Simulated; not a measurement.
# C₃O₅: geometry at several levels, part 2 of 3

The task, for C₃O₅: geometry at several levels.

Gaussian bases. The steps go on from the part before.

### 4 Relaxation, HF/6-31G*

The input, input.yaml:

```yaml
crystal:
  periodic: [false, false, false]
  atoms:
    - { symbol: O, position_ang: [1.97076287, 1.04620984, 1.02152292] }
    - { symbol: C, position_ang: [0.89371103, 0.80799807, 1.42205008] }
    - { symbol: O, position_ang: [-0.18306548, 0.57735986, 1.83160587] }
    - { symbol: O, position_ang: [-0.99018526, 0.63265686, -1.14877269] }
    - { symbol: C, position_ang: [-1.93546289, 0.20564594, -0.59424919] }
    - { symbol: O, position_ang: [-2.8844455, -0.22006431, -0.05326253] }
    - { symbol: C, position_ang: [1.29842485, -1.52356788, -0.74360656] }
    - { symbol: O, position_ang: [1.87795039, -1.67626837, -1.71448789] }
basis:
  gaussian: { orbitals: "6-31G*" }
hamiltonian:
  xc: hf
relax:
  f_tol: 0.002
  max_steps: 150
```

Started as:

```console
$ dft run input.yaml --threads 4 --pin off --max-ram 10240MiB --backend cpu --events-out ev --progress --plain --runs-dir out
```

Log:

```text
Warning: RAYON_NUM_THREADS=4 ignored (pool sized by the plan → 4); use --threads N
The last accepted step is kept in <dir> (removed where the run ends without a failure and the disk answers)
Engine: dft, x86_64-unknown-linux-gnu
Functional definition: HF
  exchange = exact_x
  correlation = 0
1157 factors; integrals over basis functions are off by at most 2.2e-4 eV
mean field evaluation 1: about -13272.5855 eV, gradient 6.0e1 eV
mean field evaluation 2: about -13272.7274 eV, gradient 6.0e1 eV
mean field evaluation 4: about -13279.0316 eV, gradient 4.1e0 eV
mean field evaluation 8: about -13279.0879 eV, gradient 4.6e-1 eV
mean field -13279.08854244 eV, -487.9975030451 hartree, gradient 2.1e-5 eV, S^2 0.000000; 0 other end points of the search recorded, 0 dependent functions left out
the calculation of the forces begins
reference -13279.08854244 eV, -487.9975030451 hartree; 29, 29 occupied and 91, 91 virtual orbitals, 1157 factors
relax step   1: F+E_penalty+E_count = -13279.08854244 eV  Δ(F+E_penalty+E_count) = +0.000e0 eV  max|allowed force component| = 3.520e0 eV/Å  Δτ_max = 0.0000 Å  (39 SCF iters, accepted)
these checks for a lower state are left out or cut short: starts, cluster_reference, orbital_swaps, neighbouring_geometries, increment
1157 factors; integrals over basis functions are off by at most 1.7e-4 eV
mean field evaluation 16: about -13279.4031 eV, gradient 9.5e-1 eV
mean field -13279.40548109 eV, -488.0091503259 hartree, gradient 5.1e-5 eV, S^2 0.000000; 0 other end points of the search recorded, 0 dependent functions left out
the calculation of the forces begins
reference -13279.40548109 eV, -488.0091503259 hartree; 29, 29 occupied and 91, 91 virtual orbitals, 1157 factors
relax step   2: F+E_penalty+E_count = -13279.40548109 eV  Δ(F+E_penalty+E_count) = -3.169e-1 eV  max|allowed force component| = 2.708e-1 eV/Å  Δτ_max = 0.1958 Å  (36 SCF iters, accepted)
these checks for a lower state are left out or cut short: starts, cluster_reference, orbital_swaps, neighbouring_geometries, increment
1157 factors; integrals over basis functions are off by at most 1.7e-4 eV
mean field -13279.20310108 eV, -488.0017129976 hartree, gradient 4.5e-5 eV, S^2 0.000000; 0 other end points of the search recorded, 0 dependent functions left out
the calculation of the forces begins
reference -13279.20310108 eV, -488.0017129976 hartree; 29, 29 occupied and 91, 91 virtual orbitals, 1157 factors
relax step   3: F+E_penalty+E_count = -13279.20310108 eV  Δ(F+E_penalty+E_count) = +2.024e-1 eV  max|allowed force component| = 5.702e0 eV/Å  Δτ_max = 0.1952 Å  (44 SCF iters, rejected (line search))
[... from here on, the SCF cycles and remarks between the steps are left out ...]
relax step   4: F+E_penalty+E_count = -13279.41156314 eV  Δ(F+E_penalty+E_count) = -6.082e-3 eV  max|allowed force component| = 2.548e-1 eV/Å  Δτ_max = 0.0976 Å  (35 SCF iters, accepted)
relax step   5: F+E_penalty+E_count = -13279.41302903 eV  Δ(F+E_penalty+E_count) = -1.466e-3 eV  max|allowed force component| = 3.821e-1 eV/Å  Δτ_max = 0.0586 Å  (36 SCF iters, accepted)
relax step   6: F+E_penalty+E_count = -13279.41270041 eV  Δ(F+E_penalty+E_count) = +3.286e-4 eV  max|allowed force component| = 2.062e-1 eV/Å  Δτ_max = 0.1023 Å  (35 SCF iters, rejected (line search))
relax step   7: F+E_penalty+E_count = -13279.41536897 eV  Δ(F+E_penalty+E_count) = -2.340e-3 eV  max|allowed force component| = 4.552e-2 eV/Å  Δτ_max = 0.0511 Å  (35 SCF iters, accepted)
relax step   8: F+E_penalty+E_count = -13279.41648961 eV  Δ(F+E_penalty+E_count) = -1.121e-3 eV  max|allowed force component| = 6.893e-3 eV/Å  Δτ_max = 0.0465 Å  (36 SCF iters, accepted)
relax step   9: F+E_penalty+E_count = -13279.37799564 eV  Δ(F+E_penalty+E_count) = +3.849e-2 eV  max|allowed force component| = 2.607e0 eV/Å  Δτ_max = 0.1117 Å  (36 SCF iters, rejected (line search))
relax step  10: F+E_penalty+E_count = -13279.41719861 eV  Δ(F+E_penalty+E_count) = -7.090e-4 eV  max|allowed force component| = 7.587e-3 eV/Å  Δτ_max = 0.0433 Å  (37 SCF iters, accepted)
relax step  11: F+E_penalty+E_count = -13279.41570154 eV  Δ(F+E_penalty+E_count) = +1.497e-3 eV  max|allowed force component| = 6.114e-1 eV/Å  Δτ_max = 0.0549 Å  (36 SCF iters, rejected (line search))
relax step  12: F+E_penalty+E_count = -13279.41757885 eV  Δ(F+E_penalty+E_count) = -3.802e-4 eV  max|allowed force component| = 5.683e-3 eV/Å  Δτ_max = 0.0275 Å  (36 SCF iters, accepted)
relax step  13: F+E_penalty+E_count = -13279.41769797 eV  Δ(F+E_penalty+E_count) = -1.191e-4 eV  max|allowed force component| = 1.540e-1 eV/Å  Δτ_max = 0.0274 Å  (36 SCF iters, accepted)
relax step  14: F+E_penalty+E_count = -13279.41788726 eV  Δ(F+E_penalty+E_count) = -1.893e-4 eV  max|allowed force component| = 8.695e-2 eV/Å  Δτ_max = 0.0157 Å  (36 SCF iters, accepted)
relax step  15: F+E_penalty+E_count = -13279.41795159 eV  Δ(F+E_penalty+E_count) = -6.433e-5 eV  max|allowed force component| = 4.682e-2 eV/Å  Δτ_max = 0.0422 Å  (36 SCF iters, accepted)
relax step  16: F+E_penalty+E_count = -13279.41805064 eV  Δ(F+E_penalty+E_count) = -9.905e-5 eV  max|allowed force component| = 8.512e-2 eV/Å  Δτ_max = 0.0320 Å  (36 SCF iters, accepted)
relax step  17: F+E_penalty+E_count = -13279.41816830 eV  Δ(F+E_penalty+E_count) = -1.177e-4 eV  max|allowed force component| = 7.422e-2 eV/Å  Δτ_max = 0.0155 Å  (36 SCF iters, accepted)
relax step  18: F+E_penalty+E_count = -13279.41825044 eV  Δ(F+E_penalty+E_count) = -8.214e-5 eV  max|allowed force component| = 1.383e-3 eV/Å  Δτ_max = 0.0114 Å  (36 SCF iters, accepted)
relax step  19: F+E_penalty+E_count = -13279.41830619 eV  Δ(F+E_penalty+E_count) = -5.575e-5 eV  max|allowed force component| = 3.159e-2 eV/Å  Δτ_max = 0.0265 Å  (34 SCF iters, accepted)
relax step  20: F+E_penalty+E_count = -13279.41833393 eV  Δ(F+E_penalty+E_count) = -2.774e-5 eV  max|allowed force component| = 4.126e-2 eV/Å  Δτ_max = 0.0226 Å  (36 SCF iters, accepted)
relax step  21: F+E_penalty+E_count = -13279.41836438 eV  Δ(F+E_penalty+E_count) = -3.045e-5 eV  max|allowed force component| = 3.329e-2 eV/Å  Δτ_max = 0.0114 Å  (35 SCF iters, accepted)
relax step  22: F+E_penalty+E_count = -13279.41842588 eV  Δ(F+E_penalty+E_count) = -6.150e-5 eV  max|allowed force component| = 3.957e-2 eV/Å  Δτ_max = 0.0265 Å  (36 SCF iters, accepted)
relax step  23: F+E_penalty+E_count = -13279.41842006 eV  Δ(F+E_penalty+E_count) = +5.816e-6 eV  max|allowed force component| = 9.563e-2 eV/Å  Δτ_max = 0.0326 Å  (35 SCF iters, rejected (line search))
relax step  24: F+E_penalty+E_count = -13279.41847842 eV  Δ(F+E_penalty+E_count) = -5.254e-5 eV  max|allowed force component| = 2.124e-2 eV/Å  Δτ_max = 0.0160 Å  (36 SCF iters, accepted)
relax step  25: F+E_penalty+E_count = -13279.41850634 eV  Δ(F+E_penalty+E_count) = -2.792e-5 eV  max|allowed force component| = 5.475e-2 eV/Å  Δτ_max = 0.0328 Å  (34 SCF iters, accepted)
relax step  26: F+E_penalty+E_count = -13279.41854092 eV  Δ(F+E_penalty+E_count) = -3.457e-5 eV  max|allowed force component| = 2.587e-2 eV/Å  Δτ_max = 0.0028 Å  (36 SCF iters, accepted)
relax step  27: F+E_penalty+E_count = -13279.41856370 eV  Δ(F+E_penalty+E_count) = -2.279e-5 eV  max|allowed force component| = 6.608e-4 eV/Å  Δτ_max = 0.0068 Å  (36 SCF iters, accepted)
relax step  28: F+E_penalty+E_count = -13279.41860177 eV  Δ(F+E_penalty+E_count) = -3.806e-5 eV  max|allowed force component| = 6.430e-3 eV/Å  Δτ_max = 0.0257 Å  (36 SCF iters, accepted)
relax step  29: F+E_penalty+E_count = -13279.39626949 eV  Δ(F+E_penalty+E_count) = +2.233e-2 eV  max|allowed force component| = 1.185e0 eV/Å  Δτ_max = 0.1815 Å  (35 SCF iters, rejected (line search))
relax step  30: F+E_penalty+E_count = -13279.41861176 eV  Δ(F+E_penalty+E_count) = -9.997e-6 eV  max|allowed force component| = 3.618e-3 eV/Å  Δτ_max = 0.0039 Å  (37 SCF iters, accepted)
relax step  31: F+E_penalty+E_count = -13279.41862831 eV  Δ(F+E_penalty+E_count) = -1.655e-5 eV  max|allowed force component| = 5.369e-3 eV/Å  Δτ_max = 0.0118 Å  (36 SCF iters, accepted)
relax step  32: F+E_penalty+E_count = -13279.41716007 eV  Δ(F+E_penalty+E_count) = +1.468e-3 eV  max|allowed force component| = 2.978e-1 eV/Å  Δτ_max = 0.1089 Å  (36 SCF iters, rejected (line search))
relax step  33: F+E_penalty+E_count = -13279.41863623 eV  Δ(F+E_penalty+E_count) = -7.920e-6 eV  max|allowed force component| = 4.354e-3 eV/Å  Δτ_max = 0.0043 Å  (37 SCF iters, accepted)
relax step  34: F+E_penalty+E_count = -13279.41862114 eV  Δ(F+E_penalty+E_count) = +1.509e-5 eV  max|allowed force component| = 8.697e-2 eV/Å  Δτ_max = 0.0432 Å  (34 SCF iters, rejected (line search))
relax step  35: F+E_penalty+E_count = -13279.41866916 eV  Δ(F+E_penalty+E_count) = -3.293e-5 eV  max|allowed force component| = 5.259e-3 eV/Å  Δτ_max = 0.0213 Å  (36 SCF iters, accepted)
relax step  36: F+E_penalty+E_count = -13279.41864946 eV  Δ(F+E_penalty+E_count) = +1.970e-5 eV  max|allowed force component| = 6.954e-2 eV/Å  Δτ_max = 0.0366 Å  (34 SCF iters, rejected (line search))
relax step  37: F+E_penalty+E_count = -13279.41869689 eV  Δ(F+E_penalty+E_count) = -2.773e-5 eV  max|allowed force component| = 1.029e-2 eV/Å  Δτ_max = 0.0182 Å  (36 SCF iters, accepted)
relax step  38: F+E_penalty+E_count = -13279.41870977 eV  Δ(F+E_penalty+E_count) = -1.288e-5 eV  max|allowed force component| = 3.060e-2 eV/Å  Δτ_max = 0.0185 Å  (36 SCF iters, accepted)
relax step  39: F+E_penalty+E_count = -13279.41871738 eV  Δ(F+E_penalty+E_count) = -7.614e-6 eV  max|allowed force component| = 4.311e-2 eV/Å  Δτ_max = 0.0134 Å  (36 SCF iters, accepted)
relax step  40: F+E_penalty+E_count = -13279.41874154 eV  Δ(F+E_penalty+E_count) = -2.415e-5 eV  max|allowed force component| = 2.620e-2 eV/Å  Δτ_max = 0.0030 Å  (36 SCF iters, accepted)
relax step  41: F+E_penalty+E_count = -13279.41876797 eV  Δ(F+E_penalty+E_count) = -2.643e-5 eV  max|allowed force component| = 1.006e-2 eV/Å  Δτ_max = 0.0112 Å  (36 SCF iters, accepted)
relax step  42: F+E_penalty+E_count = -13279.41880101 eV  Δ(F+E_penalty+E_count) = -3.305e-5 eV  max|allowed force component| = 2.197e-2 eV/Å  Δτ_max = 0.0262 Å  (36 SCF iters, accepted)
relax step  43: F+E_penalty+E_count = -13279.41862556 eV  Δ(F+E_penalty+E_count) = +1.755e-4 eV  max|allowed force component| = 1.256e-1 eV/Å  Δτ_max = 0.0580 Å  (34 SCF iters, rejected (line search))
relax step  44: F+E_penalty+E_count = -13279.41642042 eV  Δ(F+E_penalty+E_count) = +2.381e-3 eV  max|allowed force component| = 3.429e-1 eV/Å  Δτ_max = 0.0290 Å  (36 SCF iters, rejected (line search))
relax step  45: F+E_penalty+E_count = -13279.41882003 eV  Δ(F+E_penalty+E_count) = -1.901e-5 eV  max|allowed force component| = 1.308e-3 eV/Å  Δτ_max = 0.0066 Å  (37 SCF iters, accepted)
relax step  46: F+E_penalty+E_count = -13279.41883286 eV  Δ(F+E_penalty+E_count) = -1.283e-5 eV  max|allowed force component| = 5.762e-2 eV/Å  Δτ_max = 0.0496 Å  (35 SCF iters, accepted)
relax step  47: F+E_penalty+E_count = -13279.41884018 eV  Δ(F+E_penalty+E_count) = -7.324e-6 eV  max|allowed force component| = 7.808e-2 eV/Å  Δτ_max = 0.0324 Å  (34 SCF iters, accepted)
relax step  48: F+E_penalty+E_count = -13279.41892030 eV  Δ(F+E_penalty+E_count) = -8.012e-5 eV  max|allowed force component| = 3.218e-2 eV/Å  Δτ_max = 0.0064 Å  (36 SCF iters, accepted)
relax step  49: F+E_penalty+E_count = -13279.41895053 eV  Δ(F+E_penalty+E_count) = -3.023e-5 eV  max|allowed force component| = 4.974e-3 eV/Å  Δτ_max = 0.0060 Å  (36 SCF iters, accepted)
relax step  50: F+E_penalty+E_count = -13279.41897086 eV  Δ(F+E_penalty+E_count) = -2.033e-5 eV  max|allowed force component| = 8.177e-3 eV/Å  Δτ_max = 0.0142 Å  (36 SCF iters, accepted)
relax step  51: F+E_penalty+E_count = -13279.41863973 eV  Δ(F+E_penalty+E_count) = +3.311e-4 eV  max|allowed force component| = 1.567e-1 eV/Å  Δτ_max = 0.0684 Å  (35 SCF iters, rejected (line search))
relax step  52: F+E_penalty+E_count = -13279.41897159 eV  Δ(F+E_penalty+E_count) = -7.301e-7 eV  max|allowed force component| = 7.486e-3 eV/Å  Δτ_max = 0.0004 Å  (36 SCF iters, accepted)
relax step  53: F+E_penalty+E_count = -13279.41893723 eV  Δ(F+E_penalty+E_count) = +3.436e-5 eV  max|allowed force component| = 7.773e-2 eV/Å  Δτ_max = 0.0480 Å  (35 SCF iters, rejected (line search))
relax step  54: F+E_penalty+E_count = -13279.41900193 eV  Δ(F+E_penalty+E_count) = -3.033e-5 eV  max|allowed force component| = 1.925e-2 eV/Å  Δτ_max = 0.0233 Å  (36 SCF iters, accepted)
relax step  55: F+E_penalty+E_count = -13279.41899918 eV  Δ(F+E_penalty+E_count) = +2.749e-6 eV  max|allowed force component| = 5.215e-2 eV/Å  Δτ_max = 0.0284 Å  (36 SCF iters, rejected (line search))
relax step  56: F+E_penalty+E_count = -13279.41902120 eV  Δ(F+E_penalty+E_count) = -1.927e-5 eV  max|allowed force component| = 1.140e-2 eV/Å  Δτ_max = 0.0135 Å  (36 SCF iters, accepted)
relax step  57: F+E_penalty+E_count = -13279.41904139 eV  Δ(F+E_penalty+E_count) = -2.020e-5 eV  max|allowed force component| = 2.710e-2 eV/Å  Δτ_max = 0.0245 Å  (36 SCF iters, accepted)
relax step  58: F+E_penalty+E_count = -13279.41905527 eV  Δ(F+E_penalty+E_count) = -1.388e-5 eV  max|allowed force component| = 5.315e-2 eV/Å  Δτ_max = 0.0287 Å  (35 SCF iters, accepted)
relax step  59: F+E_penalty+E_count = -13279.41908825 eV  Δ(F+E_penalty+E_count) = -3.298e-5 eV  max|allowed force component| = 2.564e-2 eV/Å  Δτ_max = 0.0062 Å  (37 SCF iters, accepted)
relax step  60: F+E_penalty+E_count = -13279.41910298 eV  Δ(F+E_penalty+E_count) = -1.473e-5 eV  max|allowed force component| = 1.246e-2 eV/Å  Δτ_max = 0.0043 Å  (37 SCF iters, accepted)
relax step  61: F+E_penalty+E_count = -13279.41913519 eV  Δ(F+E_penalty+E_count) = -3.221e-5 eV  max|allowed force component| = 5.677e-3 eV/Å  Δτ_max = 0.0197 Å  (36 SCF iters, accepted)
relax step  62: F+E_penalty+E_count = -13279.40203538 eV  Δ(F+E_penalty+E_count) = +1.710e-2 eV  max|allowed force component| = 9.396e-1 eV/Å  Δτ_max = 0.1852 Å  (35 SCF iters, rejected (line search))
relax step  63: F+E_penalty+E_count = -13279.41913751 eV  Δ(F+E_penalty+E_count) = -2.315e-6 eV  max|allowed force component| = 4.072e-3 eV/Å  Δτ_max = 0.0029 Å  (35 SCF iters, accepted)
relax step  64: F+E_penalty+E_count = -13279.41914937 eV  Δ(F+E_penalty+E_count) = -1.186e-5 eV  max|allowed force component| = 4.332e-3 eV/Å  Δτ_max = 0.0082 Å  (35 SCF iters, accepted)
relax step  65: F+E_penalty+E_count = -13279.41207790 eV  Δ(F+E_penalty+E_count) = +7.071e-3 eV  max|allowed force component| = 7.065e-1 eV/Å  Δτ_max = 0.1395 Å  (34 SCF iters, rejected (line search))
these checks for a lower state are left out or cut short: starts, cluster_reference, orbital_swaps, neighbouring_geometries, increment
1157 factors; integrals over basis functions are off by at most 2.3e-4 eV
mean field -13279.41916227 eV, -488.0096530998 hartree, gradient 5.6e-5 eV, S^2 0.000000; 0 other end points of the search recorded, 0 dependent functions left out
the calculation of the forces begins
reference -13279.41916227 eV, -488.0096530998 hartree; 29, 29 occupied and 91, 91 virtual orbitals, 1157 factors
relax step  66: F+E_penalty+E_count = -13279.41916227 eV  Δ(F+E_penalty+E_count) = -1.290e-5 eV  max|allowed force component| = 1.395e-3 eV/Å  Δτ_max = 0.0075 Å  (37 SCF iters, accepted)
1157 factors; integrals over basis functions are off by at most 2.3e-4 eV
mean field evaluation 480: about -13279.3675 eV, gradient 3.9e0 eV
mean field -13279.41916227 eV, -488.0096530998 hartree, gradient 5.5e-5 eV, S^2 0.000000; 1 other end points of the search recorded, 0 dependent functions left out
the calculation of the forces begins
reference -13279.41916227 eV, -488.0096530998 hartree; 29, 29 occupied and 91, 91 virtual orbitals, 1157 factors
Total energy: -13279.41916227 eV, -488.0096530998 hartree
Atom 0 at     2.176289     1.087205     1.683990 Å, force    -0.000307    -0.000280    -0.000049 eV/Å
Atom 1 at     1.060596     0.863167     1.589980 Å, force     0.000530     0.000055     0.000699 eV/Å
Atom 2 at    -0.060557     0.647943     1.508127 Å, force    -0.000153     0.000245    -0.000601 eV/Å
Atom 3 at    -1.379787     0.077703    -1.405774 Å, force    -0.000271    -0.000348     0.000086 eV/Å
Atom 4 at    -2.244106     0.147752    -0.658934 Å, force    -0.001395    -0.000446     0.000910 eV/Å
Atom 5 at    -3.116889     0.215466     0.074716 Å, force     0.001353     0.000509    -0.000965 eV/Å
Atom 6 at     1.715928    -1.276224    -0.938299 Å, force     0.000343    -0.000076     0.000015 eV/Å
Atom 7 at     1.896216    -1.913041    -1.833006 Å, force    -0.000101     0.000340    -0.000095 eV/Å
Dipole moment:     0.012823     0.026290     0.046746 e Å
```

Wall time 2.7 min (4 threads of Intel Xeon at 2.50GHz (Skylake/Cascade Lake), shared host); peak memory 0.26 GiB.

Relaxation path:

| step | E - E(step 1) (eV) | largest force component (eV/Å) |
| --- | --- | --- |
| 1 | 0.0000 | 3.5200 |
| 2 | -0.3169 | 0.2708 |
| 3 | -0.1146 | 5.7020 |
| 4 | -0.3230 | 0.2548 |
| 5 | -0.3245 | 0.3821 |
| 6 | -0.3242 | 0.2062 |
| 7 | -0.3268 | 0.0455 |
| 8 | -0.3279 | 0.0069 |
| 9 | -0.2895 | 2.6073 |
| 10 | -0.3287 | 0.0076 |
| 11 | -0.3272 | 0.6114 |
| 12 | -0.3290 | 0.0057 |
| 13 | -0.3292 | 0.1540 |
| 14 | -0.3293 | 0.0869 |
| 15 | -0.3294 | 0.0468 |
| 16 | -0.3295 | 0.0851 |
| 17 | -0.3296 | 0.0742 |
| 18 | -0.3297 | 0.0014 |
| 19 | -0.3298 | 0.0316 |
| 20 | -0.3298 | 0.0413 |
| 21 | -0.3298 | 0.0333 |
| 22 | -0.3299 | 0.0396 |
| 23 | -0.3299 | 0.0956 |
| 24 | -0.3299 | 0.0212 |
| 25 | -0.3300 | 0.0547 |
| 26 | -0.3300 | 0.0259 |
| 27 | -0.3300 | 0.0007 |
| 28 | -0.3301 | 0.0064 |
| 29 | -0.3077 | 1.1846 |
| 30 | -0.3301 | 0.0036 |
| 31 | -0.3301 | 0.0054 |
| 32 | -0.3286 | 0.2978 |
| 33 | -0.3301 | 0.0044 |
| 34 | -0.3301 | 0.0870 |
| 35 | -0.3301 | 0.0053 |
| 36 | -0.3301 | 0.0695 |
| 37 | -0.3302 | 0.0103 |
| 38 | -0.3302 | 0.0306 |
| 39 | -0.3302 | 0.0431 |
| 40 | -0.3302 | 0.0262 |
| 41 | -0.3302 | 0.0101 |
| 42 | -0.3303 | 0.0220 |
| 43 | -0.3301 | 0.1256 |
| 44 | -0.3279 | 0.3429 |
| 45 | -0.3303 | 0.0013 |
| 46 | -0.3303 | 0.0576 |
| 47 | -0.3303 | 0.0781 |
| 48 | -0.3304 | 0.0322 |
| 49 | -0.3304 | 0.0050 |
| 50 | -0.3304 | 0.0082 |
| 51 | -0.3301 | 0.1567 |
| 52 | -0.3304 | 0.0075 |
| 53 | -0.3304 | 0.0777 |
| 54 | -0.3305 | 0.0192 |
| 55 | -0.3305 | 0.0521 |
| 56 | -0.3305 | 0.0114 |
| 57 | -0.3305 | 0.0271 |
| 58 | -0.3305 | 0.0532 |
| 59 | -0.3305 | 0.0256 |
| 60 | -0.3306 | 0.0125 |
| 61 | -0.3306 | 0.0057 |
| 62 | -0.3135 | 0.9396 |
| 63 | -0.3306 | 0.0041 |
| 64 | -0.3306 | 0.0043 |
| 65 | -0.3235 | 0.7065 |
| 66 | -0.3306 | 0.0014 |

Step 1 is the start. Steps 3, 6, 9, 11, 23, 29, 32, 34 and more were tried and not accepted.

Before: Bond lengths: O1–C2 1.174 Å, C2–O3 1.175 Å, O4–C5 1.176 Å, C5–O6 1.172 Å, C7–O8 1.141 Å. Angles: O1–C2–O3 179.4°, O4–C5–O6 179.3°.

After: Bond lengths: O1–C2 1.142 Å, C2–O3 1.145 Å, O4–C5 1.144 Å, C5–O6 1.142 Å, C7–O8 1.113 Å. Angles: O1–C2–O3 179.2°, O4–C5–O6 179.2°.

### 5 Relaxation, LDA/def2-SVP

input.yaml: that of step 4 with these lines changed.

```diff
@@ -12,5 +12,5 @@
 basis:
-  gaussian: { orbitals: "6-31G*" }
+  gaussian: { orbitals: def2-SVP }
 hamiltonian:
-  xc: hf
+  xc: lda
 relax:
```

Started as:

```console
$ dft run input.yaml --threads 4 --pin off --max-ram 10240MiB --backend cpu --events-out ev --progress --plain --runs-dir out
```

Log (excerpt; [...] marks lines left out):

```text
Warning: RAYON_NUM_THREADS=4 ignored (pool sized by the plan → 4); use --threads N
[...]
Functional definition: SPW92
[...]
1189 factors; their error is unknown
[...]
mean field -13236.10875061 eV, -486.4180248282 hartree, gradient 4.0e-5 eV, S^2 0.000000; 0 other end points of the search recorded, 0 dependent functions left out
[...]
reference -13236.10877162 eV, -486.4180256002 hartree; 29, 29 occupied and 83, 83 virtual orbitals, 1189 factors
[...]
Atom 3 at    -0.879210     0.534302    -1.172114 Å, force    -0.000523    -0.000333     0.000323 eV/Å
Atom 4 at    -1.805106     0.189897    -0.546541 Å, force    -0.000061     0.000078     0.000358 eV/Å
Atom 5 at    -2.741426    -0.154997     0.052724 Å, force     0.000669     0.000190    -0.000595 eV/Å
Atom 6 at     1.240091    -1.315996    -0.647396 Å, force     0.000624    -0.000015    -0.001232 eV/Å
Atom 7 at     1.725860    -1.609643    -1.628815 Å, force    -0.000571     0.000174     0.001163 eV/Å
Dipole moment:     0.030653    -0.021363    -0.049138 e Å
```

It took 28 s on 4 threads of Intel Xeon at 2.50GHz (Skylake/Cascade Lake), shared host; peak memory 0.16 GiB.

Relaxation path:

| step | energy from step 1 (eV) | largest force component (eV/Å) |
| --- | --- | --- |
| 1 | 0.0000 | 0.7723 |
| 2 | -0.0348 | 1.8287 |
| 3 | -0.0015 | 3.2394 |
| 4 | -0.0665 | 0.5838 |
| 5 | -0.0708 | 0.1061 |
| 6 | -0.0722 | 0.0218 |
| 7 | -0.0723 | 0.0044 |
| 8 | -0.0329 | 1.3060 |
| 9 | -0.0724 | 0.0020 |
| 10 | -0.0724 | 0.0246 |
| 11 | -0.0724 | 0.0137 |
| 12 | -0.0724 | 0.0049 |
| 13 | -0.0724 | 0.0025 |
| 14 | -0.0724 | 0.0035 |
| 15 | -0.0724 | 0.0202 |
| 16 | -0.0724 | 0.0101 |
| 17 | -0.0724 | 0.0040 |
| 18 | -0.0724 | 0.0011 |
| 19 | -0.0724 | 0.0014 |
| 20 | -0.0724 | 0.0036 |
| 21 | -0.0724 | 0.0016 |

Step 1 is the start. Steps 3, 8 were tried and not accepted.

Before: Bond lengths: O1–C2 1.174 Å, C2–O3 1.175 Å, O4–C5 1.176 Å, C5–O6 1.172 Å, C7–O8 1.141 Å. Angles: O1–C2–O3 179.4°, O4–C5–O6 179.3°.

After: Bond lengths: O1–C2 1.165 Å, C2–O3 1.168 Å, O4–C5 1.169 Å, C5–O6 1.164 Å, C7–O8 1.134 Å. Angles: O1–C2–O3 178.6°, O4–C5–O6 178.6°.

(Part 2 of 3 ends here.)
